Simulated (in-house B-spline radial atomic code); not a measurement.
# Ds⁴²⁺: binding energies from hole states

Aim: binding energies of the shells of Ds⁴²⁺, from runs with electrons taken out, set against the orbital energies of the parent.

Method: Dirac-Hartree-Fock, average of configuration, Fermi nucleus, basis-set limit. Code: in-house B-spline radial atomic code version 1.

**1. What is computed**

| Item | Value |
| --- | --- |
| element | darmstadtium (Z = 110) |
| charge | +42 |
| electrons | 68 |
| configuration | [Xe] 4f14 |
| Hamiltonian | Dirac-Coulomb |
| nucleus | Fermi, rms radius 6.052 fm |

The outer shells:

[Xe] 4f14
```
[Xe] core
4f [↑↓][↑↓][↑↓][↑↓][↑↓][↑↓][↑↓]
```

The configuration is taken from the isoelectronic series, and need not be the lowest at this charge.

The run's settings:

```ini
Z = 110
electrons = 68.0
configuration = [Xe] 4f14
hamiltonian = dirac
method = hf
spin_polarised = False
nucleus = fermi
rms_radius = 6.0522139476378785
mass_number = 282
atomic_mass = 282.166174
speed_of_light = 137.035999084
```

The reference is known from an earlier run: -44135.282425 hartree in all. Up to eight levels, counted from the top:

| orbital | occupation | energy (eV) | <r> (bohr) |
| --- | --- | --- | --- |
| 4p3/2 | 4 | -3374.78 | 0.2702 |
| 4d3/2 | 4 | -3000.10 | 0.2615 |
| 4d5/2 | 6 | -2883.51 | 0.2721 |
| 4f5/2 | 6 | -2400.59 | 0.2499 |
| 4f7/2 | 8 | -2366.31 | 0.2548 |
| 5s1/2 | 2 | -2061.64 | 0.4450 |
| 5p1/2 | 2 | -1942.44 | 0.4483 |
| 5p3/2 | 4 | -1708.06 | 0.5078 |

**2. The 3d3/2 hole**

In configurations, a minus sign after the shell means j = l − 1/2 and a plus sign j = l + 1/2; the count of electrons follows.

Changes to the settings of step 1:

```diff
@@ -1,4 +1,4 @@
 Z = 110
-electrons = 68.0
-configuration = [Xe] 4f14
+electrons = 67.0
+configuration = 1s2 2s2 2p6 3s2 3p6 3d-3 3d+6 4s2 4p6 4d10 4f14 5s2 5p6
 hamiltonian = dirac
```

From the run's result record (rounded, not every field):

```text
{
  "status": "converged",
  "iterations": 9,
  "energy [hartree]": {"total": -43847.9336629, "kinetic": 61712.4707897, "nuclear": -116441.312887, "coulomb": 11456.8646174, "exact_exchange": -575.956182792},
  "breit [hartree]": {"gaunt": 81.18472, "retardation": -8.214066, "frequency_dependence": -2.365926},
  "qed [hartree]": {"self_energy": 78.71336, "uehling": -27.1017, "wichmann_kroll": 1.695139},
  "recoil [hartree]": 0.04328716,
  "total_with_corrections [hartree]": -43723.9788532,
  "orbitals [hartree, bohr; first row names the columns]": [
    ["name", "occ", "eps", "<r>"],
    ["1s1/2", 2.0, -6798.0146, 0.010168],
    ["2s1/2", 2.0, -1428.2144, 0.041685],
    ["2p1/2", 2.0, -1389.3853, 0.032563],
    ["2p3/2", 4.0, -1029.5296, 0.045537],
    ["3s1/2", 2.0, -428.29042, 0.10978],
    ["3p1/2", 2.0, -409.77146, 0.10172],
    ["3p3/2", 4.0, -322.08773, 0.12445],
    ["3d3/2", 3.0, -294.63693, 0.10668],
    ["3d5/2", 6.0, -279.30962, 0.11245],
    ["4s1/2", 2.0, -162.26412, 0.23352],
    ["4p1/2", 2.0, -153.4243, 0.22904],
    ["4p3/2", 4.0, -127.53967, 0.26811],
    ["4d3/2", 4.0, -113.80547, 0.25858],
    ["4d5/2", 6.0, -109.51887, 0.26924],
    ["4f5/2", 6.0, -91.802306, 0.24653],
    ["4f7/2", 8.0, -90.608974, 0.25097],
    ["5s1/2", 2.0, -78.196288, 0.44062],
    ["5p1/2", 2.0, -73.801962, 0.4435],
    ["5p3/2", 4.0, -64.970502, 0.50186]
  ],
  "sum_r [bohr^k]": {"-1": 1059.298, "1": 14.17652, "2": 4.642672},
  "energy_minus_base [hartree]": 287.348762,
  "energy_minus_base_with_corrections [hartree]": 286.693523
}
```

Wall time 0.88 s (1 thread, shared host).

energy_minus_base is the energy less that of the reference run.

**3. The 3d5/2 hole**

Changes to the settings of step 2:

```diff
@@ -2,3 +2,3 @@
 electrons = 67.0
-configuration = 1s2 2s2 2p6 3s2 3p6 3d-3 3d+6 4s2 4p6 4d10 4f14 5s2 5p6
+configuration = 1s2 2s2 2p6 3s2 3p6 3d-4 3d+5 4s2 4p6 4d10 4f14 5s2 5p6
 hamiltonian = dirac
```

Results of the run:

```text
{
  "status": "converged",
  "iterations": 9,
  "energy [hartree]": {"total": -43863.1304021, "kinetic": 61759.2780278, "nuclear": -116512.099184, "coulomb": 11466.1279545, "exact_exchange": -576.43720032},
  "breit [hartree]": {"gaunt": 81.40258, "retardation": -8.21803, "frequency_dependence": -2.354922},
  "qed [hartree]": {"self_energy": 78.67831, "uehling": -27.09997, "wichmann_kroll": 1.695039},
  "recoil [hartree]": 0.04324173,
  "total_with_corrections [hartree]": -43738.9841477,
  "orbitals [hartree, bohr; first row names the columns]": [
    ["name", "occ", "eps", "<r>"],
    ["1s1/2", 2.0, -6797.3573, 0.010168],
    ["2s1/2", 2.0, -1427.6937, 0.041689],
    ["2p1/2", 2.0, -1389.059, 0.032576],
    ["2p3/2", 4.0, -1028.8338, 0.045536],
    ["3s1/2", 2.0, -428.11999, 0.1098],
    ["3p1/2", 2.0, -410.18052, 0.10173],
    ["3p3/2", 4.0, -321.72159, 0.12452],
    ["3d3/2", 4.0, -294.56399, 0.10625],
    ["3d5/2", 5.0, -279.0715, 0.11299],
    ["4s1/2", 2.0, -162.23114, 0.23357],
    ["4p1/2", 2.0, -153.43714, 0.22904],
    ["4p3/2", 4.0, -127.49546, 0.26819],
    ["4d3/2", 4.0, -113.87548, 0.25888],
    ["4d5/2", 6.0, -109.43022, 0.269],
    ["4f5/2", 6.0, -91.918003, 0.24619],
    ["4f7/2", 8.0, -90.509073, 0.25133],
    ["5s1/2", 2.0, -78.186181, 0.44068],
    ["5p1/2", 2.0, -73.801868, 0.44352],
    ["5p3/2", 4.0, -64.956377, 0.50196]
  ],
  "sum_r [bohr^k]": {"-1": 1059.941, "1": 14.17364, "2": 4.643198},
  "energy_minus_base [hartree]": 272.152023,
  "energy_minus_base_with_corrections [hartree]": 271.688229
}
```

Wall time 0.87 s (1 thread, shared host).

**4. The 4s hole**

Changes to the settings of step 3:

```diff
@@ -2,3 +2,3 @@
 electrons = 67.0
-configuration = 1s2 2s2 2p6 3s2 3p6 3d-4 3d+5 4s2 4p6 4d10 4f14 5s2 5p6
+configuration = 1s2 2s2 2p6 3s2 3p6 3d10 4s1 4p6 4d10 4f14 5s2 5p6
 hamiltonian = dirac
```

Results of the run:

```text
{
  "status": "converged",
  "iterations": 9,
  "energy [hartree]": {"total": -43977.1247416, "kinetic": 61756.9323341, "nuclear": -116712.053204, "coulomb": 11558.1165556, "exact_exchange": -580.12042706},
  "breit [hartree]": {"gaunt": 81.6419, "retardation": -8.262484, "frequency_dependence": -2.368586},
  "qed [hartree]": {"self_energy": 78.30624, "uehling": -26.95256, "wichmann_kroll": 1.686635},
  "recoil [hartree]": 0.04276679,
  "total_with_corrections [hartree]": -43853.0308227,
  "orbitals [hartree, bohr; first row names the columns]": [
    ["name", "occ", "eps", "<r>"],
    ["1s1/2", 2.0, -6794.3391, 0.010168],
    ["2s1/2", 2.0, -1424.2093, 0.041699],
    ["2p1/2", 2.0, -1385.6185, 0.032576],
    ["2p3/2", 4.0, -1025.5733, 0.045557],
    ["3s1/2", 2.0, -425.88747, 0.11009],
    ["3p1/2", 2.0, -407.7542, 0.10195],
    ["3p3/2", 4.0, -320.03393, 0.1248],
    ["3d3/2", 4.0, -292.12241, 0.10662],
    ["3d5/2", 6.0, -276.83321, 0.11291],
    ["4s1/2", 1.0, -161.73621, 0.23489],
    ["4p1/2", 2.0, -152.46525, 0.22989],
    ["4p3/2", 4.0, -126.787, 0.26931],
    ["4d3/2", 4.0, -113.25595, 0.26015],
    ["4d5/2", 6.0, -108.9184, 0.27062],
    ["4f5/2", 6.0, -91.369144, 0.24797],
    ["4f7/2", 8.0, -90.085572, 0.25278],
    ["5s1/2", 2.0, -77.958487, 0.44125],
    ["5p1/2", 2.0, -73.61903, 0.44454],
    ["5p3/2", 4.0, -64.797513, 0.50302]
  ],
  "sum_r [bohr^k]": {"-1": 1061.754, "1": 14.10837, "2": 4.630741},
  "energy_minus_base [hartree]": 158.157683,
  "energy_minus_base_with_corrections [hartree]": 157.641554
}
```

Run time: 0.88 s. Hardware: 1 thread, shared host.

**5. The 4p1/2 hole**

Changes to the settings of step 4:

```diff
@@ -2,3 +2,3 @@
 electrons = 67.0
-configuration = 1s2 2s2 2p6 3s2 3p6 3d10 4s1 4p6 4d10 4f14 5s2 5p6
+configuration = 1s2 2s2 2p6 3s2 3p6 3d10 4s2 4p-1 4p+4 4d10 4f14 5s2 5p6
 hamiltonian = dirac
```

Results of the run:

```text
{
  "status": "converged",
  "iterations": 9,
  "energy [hartree]": {"total": -43986.0143876, "kinetic": 61768.8621837, "nuclear": -116728.529168, "coulomb": 11554.2435447, "exact_exchange": -580.590948047},
  "breit [hartree]": {"gaunt": 81.46666, "retardation": -8.25496, "frequency_dependence": -2.380137},
  "qed [hartree]": {"self_energy": 78.57707, "uehling": -27.04907, "wichmann_kroll": 1.691332},
  "recoil [hartree]": 0.04322095,
  "total_with_corrections [hartree]": -43861.9202747,
  "orbitals [hartree, bohr; first row names the columns]": [
    ["name", "occ", "eps", "<r>"],
    ["1s1/2", 2.0, -6794.786, 0.010167],
    ["2s1/2", 2.0, -1424.4697, 0.041693],
    ["2p1/2", 2.0, -1385.6736, 0.032579],
    ["2p3/2", 4.0, -1025.7429, 0.045555],
    ["3s1/2", 2.0, -426.09281, 0.10999],
    ["3p1/2", 2.0, -407.68108, 0.10204],
    ["3p3/2", 4.0, -320.13102, 0.1248],
    ["3d3/2", 4.0, -292.15683, 0.1066],
    ["3d5/2", 6.0, -276.91262, 0.11291],
    ["4s1/2", 2.0, -161.33995, 0.23432],
    ["4p1/2", 1.0, -152.91068, 0.23055],
    ["4p3/2", 4.0, -127.00627, 0.26909],
    ["4d3/2", 4.0, -113.06701, 0.26032],
    ["4d5/2", 6.0, -109.00678, 0.2705],
    ["4f5/2", 6.0, -91.317608, 0.24795],
    ["4f7/2", 8.0, -90.134454, 0.25271],
    ["5s1/2", 2.0, -78.015228, 0.44154],
    ["5p1/2", 2.0, -73.564601, 0.44417],
    ["5p3/2", 4.0, -64.822903, 0.50292]
  ],
  "sum_r [bohr^k]": {"-1": 1061.908, "1": 14.11046, "2": 4.630884},
  "energy_minus_base [hartree]": 149.268037,
  "energy_minus_base_with_corrections [hartree]": 148.752101
}
```

Run time: 0.89 s. Hardware: 1 thread, shared host.

**6. The 4p3/2 hole**

Changes to the settings of step 5:

```diff
@@ -2,3 +2,3 @@
 electrons = 67.0
-configuration = 1s2 2s2 2p6 3s2 3p6 3d10 4s2 4p-1 4p+4 4d10 4f14 5s2 5p6
+configuration = 1s2 2s2 2p6 3s2 3p6 3d10 4s2 4p-2 4p+3 4d10 4f14 5s2 5p6
 hamiltonian = dirac
```

Results of the run:

```text
{
  "status": "converged",
  "iterations": 9,
  "energy [hartree]": {"total": -44011.4366528, "kinetic": 61882.7437845, "nuclear": -116887.985465, "coulomb": 11575.6727164, "exact_exchange": -581.867688995},
  "breit [hartree]": {"gaunt": 81.71037, "retardation": -8.25883, "frequency_dependence": -2.328319},
  "qed [hartree]": {"self_energy": 78.61668, "uehling": -27.08946, "wichmann_kroll": 1.694301},
  "recoil [hartree]": 0.04286737,
  "total_with_corrections [hartree]": -43887.0490534,
  "orbitals [hartree, bohr; first row names the columns]": [
    ["name", "occ", "eps", "<r>"],
    ["1s1/2", 2.0, -6793.7486, 0.010168],
    ["2s1/2", 2.0, -1423.8699, 0.041696],
    ["2p1/2", 2.0, -1385.1958, 0.032577],
    ["2p3/2", 4.0, -1025.1317, 0.045562],
    ["3s1/2", 2.0, -425.63893, 0.11003],
    ["3p1/2", 2.0, -407.41331, 0.10196],
    ["3p3/2", 4.0, -319.6559, 0.12496],
    ["3d3/2", 4.0, -291.77205, 0.10665],
    ["3d5/2", 6.0, -276.47168, 0.11294],
    ["4s1/2", 2.0, -161.163, 0.23432],
    ["4p1/2", 2.0, -152.50546, 0.22997],
    ["4p3/2", 3.0, -126.87612, 0.27016],
    ["4d3/2", 4.0, -113.13661, 0.26034],
    ["4d5/2", 6.0, -108.67943, 0.27085],
    ["4f5/2", 6.0, -91.194775, 0.24835],
    ["4f7/2", 8.0, -89.877422, 0.25315],
    ["5s1/2", 2.0, -77.950914, 0.44196],
    ["5p1/2", 2.0, -73.575987, 0.44485],
    ["5p3/2", 4.0, -64.749923, 0.50256]
  ],
  "sum_r [bohr^k]": {"-1": 1063.358, "1": 14.08382, "2": 4.617593},
  "energy_minus_base [hartree]": 123.845772,
  "energy_minus_base_with_corrections [hartree]": 123.623323
}
```

It took 0.89 s on 1 thread, shared host.

**7. The 4d3/2 hole**

Changes to the settings of step 6:

```diff
@@ -2,3 +2,3 @@
 electrons = 67.0
-configuration = 1s2 2s2 2p6 3s2 3p6 3d10 4s2 4p-2 4p+3 4d10 4f14 5s2 5p6
+configuration = 1s2 2s2 2p6 3s2 3p6 3d10 4s2 4p6 4d-3 4d+6 4f14 5s2 5p6
 hamiltonian = dirac
```

Results of the run:

```text
{
  "status": "converged",
  "iterations": 9,
  "energy [hartree]": {"total": -44025.2288308, "kinetic": 61898.7695734, "nuclear": -116913.055841, "coulomb": 11571.7234236, "exact_exchange": -582.665987094},
  "breit [hartree]": {"gaunt": 81.78837, "retardation": -8.282792, "frequency_dependence": -2.363656},
  "qed [hartree]": {"self_energy": 78.67209, "uehling": -27.08977, "wichmann_kroll": 1.694402},
  "recoil [hartree]": 0.0429427,
  "total_with_corrections [hartree]": -43900.7672369,
  "orbitals [hartree, bohr; first row names the columns]": [
    ["name", "occ", "eps", "<r>"],
    ["1s1/2", 2.0, -6793.608, 0.010168],
    ["2s1/2", 2.0, -1423.9816, 0.041697],
    ["2p1/2", 2.0, -1385.1836, 0.032578],
    ["2p3/2", 4.0, -1025.3072, 0.04556],
    ["3s1/2", 2.0, -425.78376, 0.11001],
    ["3p1/2", 2.0, -407.4978, 0.10196],
    ["3p3/2", 4.0, -319.82828, 0.12483],
    ["3d3/2", 4.0, -291.79745, 0.10675],
    ["3d5/2", 6.0, -276.61625, 0.11293],
    ["4s1/2", 2.0, -161.39834, 0.23435],
    ["4p1/2", 2.0, -152.33571, 0.22993],
    ["4p3/2", 4.0, -126.90514, 0.26921],
    ["4d3/2", 3.0, -113.18651, 0.26017],
    ["4d5/2", 6.0, -108.89019, 0.27071],
    ["4f5/2", 6.0, -91.090925, 0.24819],
    ["4f7/2", 8.0, -89.979815, 0.25306],
    ["5s1/2", 2.0, -77.979599, 0.44177],
    ["5p1/2", 2.0, -73.566343, 0.44489],
    ["5p3/2", 4.0, -64.79176, 0.50317]
  ],
  "sum_r [bohr^k]": {"-1": 1063.586, "1": 14.08876, "2": 4.619003},
  "energy_minus_base [hartree]": 110.053594,
  "energy_minus_base_with_corrections [hartree]": 109.905139
}
```

It took 1 s on 1 thread, shared host.

Radial density 4πr²n(r) and radial functions P(r) = rR(r):

| r (bohr) | 4πr²n | 4d5/2 | 5p3/2 |
| --- | --- | --- | --- |
| 0.00105 | 68.93 | 0.0001 | 0.0082 |
| 0.00156 | 100.1 | 0.0003 | 0.0164 |
| 0.00230 | 136.4 | 0.0008 | 0.0321 |
| 0.00340 | 171.8 | 0.0025 | 0.0616 |
| 0.00503 | 194.1 | 0.0073 | 0.1148 |
| 0.00743 | 191.6 | 0.0206 | 0.2035 |
| 0.0110 | 170.9 | 0.0565 | 0.3362 |
| 0.0162 | 168.5 | 0.1438 | 0.4909 |
| 0.0240 | 205.0 | 0.3394 | 0.5850 |
| 0.0354 | 217.7 | 0.6945 | 0.4404 |
| 0.0524 | 180.7 | 1.1601 | -0.0885 |
| 0.0774 | 209.0 | 1.3470 | -0.7114 |
| 0.114 | 199.3 | 0.6005 | -0.5421 |
| 0.169 | 148.0 | -1.1109 | 0.6696 |
| 0.250 | 152.8 | -2.1790 | 0.9153 |
| 0.369 | 66.09 | -1.4769 | -0.8858 |
| 0.546 | 24.07 | -0.3766 | -1.7036 |
| 0.806 | 1.987 | -0.0275 | -0.6082 |
| 1.19 | 0.008495 | -0.0003 | -0.0434 |
| 1.76 | 4.975e-07 | 0.0000 | -0.0003 |

On the record's full grid the radial density has clear maxima near r = 0.0061, 0.029, 0.094, 0.21 bohr.

**8. The 4d5/2 hole**

Changes to the settings of step 7:

```diff
@@ -2,3 +2,3 @@
 electrons = 67.0
-configuration = 1s2 2s2 2p6 3s2 3p6 3d10 4s2 4p6 4d-3 4d+6 4f14 5s2 5p6
+configuration = 1s2 2s2 2p6 3s2 3p6 3d10 4s2 4p6 4d-4 4d+5 4f14 5s2 5p6
 hamiltonian = dirac
```

Results of the run:

```text
{
  "status": "converged",
  "iterations": 9,
  "energy [hartree]": {"total": -44029.4933426, "kinetic": 61911.9849555, "nuclear": -116935.643918, "coulomb": 11577.1022141, "exact_exchange": -582.936594298},
  "breit [hartree]": {"gaunt": 81.84591, "retardation": -8.28339, "frequency_dependence": -2.360284},
  "qed [hartree]": {"self_energy": 78.66255, "uehling": -27.08924, "wichmann_kroll": 1.694372},
  "recoil [hartree]": 0.04293125,
  "total_with_corrections [hartree]": -43904.9804912,
  "orbitals [hartree, bohr; first row names the columns]": [
    ["name", "occ", "eps", "<r>"],
    ["1s1/2", 2.0, -6793.3986, 0.010168],
    ["2s1/2", 2.0, -1423.813, 0.041698],
    ["2p1/2", 2.0, -1385.0681, 0.03258],
    ["2p3/2", 4.0, -1025.0952, 0.04556],
    ["3s1/2", 2.0, -425.6798, 0.11001],
    ["3p1/2", 2.0, -407.42234, 0.10196],
    ["3p3/2", 4.0, -319.71704, 0.12483],
    ["3d3/2", 4.0, -291.80045, 0.10664],
    ["3d5/2", 6.0, -276.45001, 0.11305],
    ["4s1/2", 2.0, -161.34485, 0.23438],
    ["4p1/2", 2.0, -152.55728, 0.23],
    ["4p3/2", 4.0, -126.73175, 0.26931],
    ["4d3/2", 4.0, -113.17386, 0.26033],
    ["4d5/2", 5.0, -108.8236, 0.27069],
    ["4f5/2", 6.0, -91.198567, 0.24835],
    ["4f7/2", 8.0, -89.814714, 0.25311],
    ["5s1/2", 2.0, -77.962385, 0.44186],
    ["5p1/2", 2.0, -73.578017, 0.44482],
    ["5p3/2", 4.0, -64.769669, 0.50332]
  ],
  "sum_r [bohr^k]": {"-1": 1063.791, "1": 14.08173, "2": 4.615203},
  "energy_minus_base [hartree]": 105.789082,
  "energy_minus_base_with_corrections [hartree]": 105.691885
}
```

Run time: 0.88 s. Hardware: 1 thread, shared host.

**9. Binding energies**

| hole | ΔSCF (eV) | with Breit, QED, recoil (eV) | −ε of the parent (eV) | −ε less ΔSCF (eV) |
| --- | --- | --- | --- | --- |
| 3d3/2 | 7819.16 | 7801.33 | 7844.20 | 25.04 |
| 3d5/2 | 7405.63 | 7393.01 | 7429.03 | 23.40 |
| 4s | 4303.69 | 4289.65 | 4310.22 | 6.53 |
| 4p1/2 | 4061.79 | 4047.75 | 4068.71 | 6.92 |
| 4p3/2 | 3370.02 | 3363.96 | 3374.78 | 4.76 |
| 4d3/2 | 2994.71 | 2990.67 | 3000.10 | 5.39 |
| 4d5/2 | 2878.67 | 2876.02 | 2883.51 | 4.85 |

**Reading.** Koopmans' values overshoot, as they freeze the orbitals; relaxation lowers the cost by 25.0 eV for 3d3/2 and 4.85 eV for 4d5/2. The spin-orbit splitting of the 3d hole is 408.31 eV with those corrections. Values are for the free ion, measured from the vacuum level.
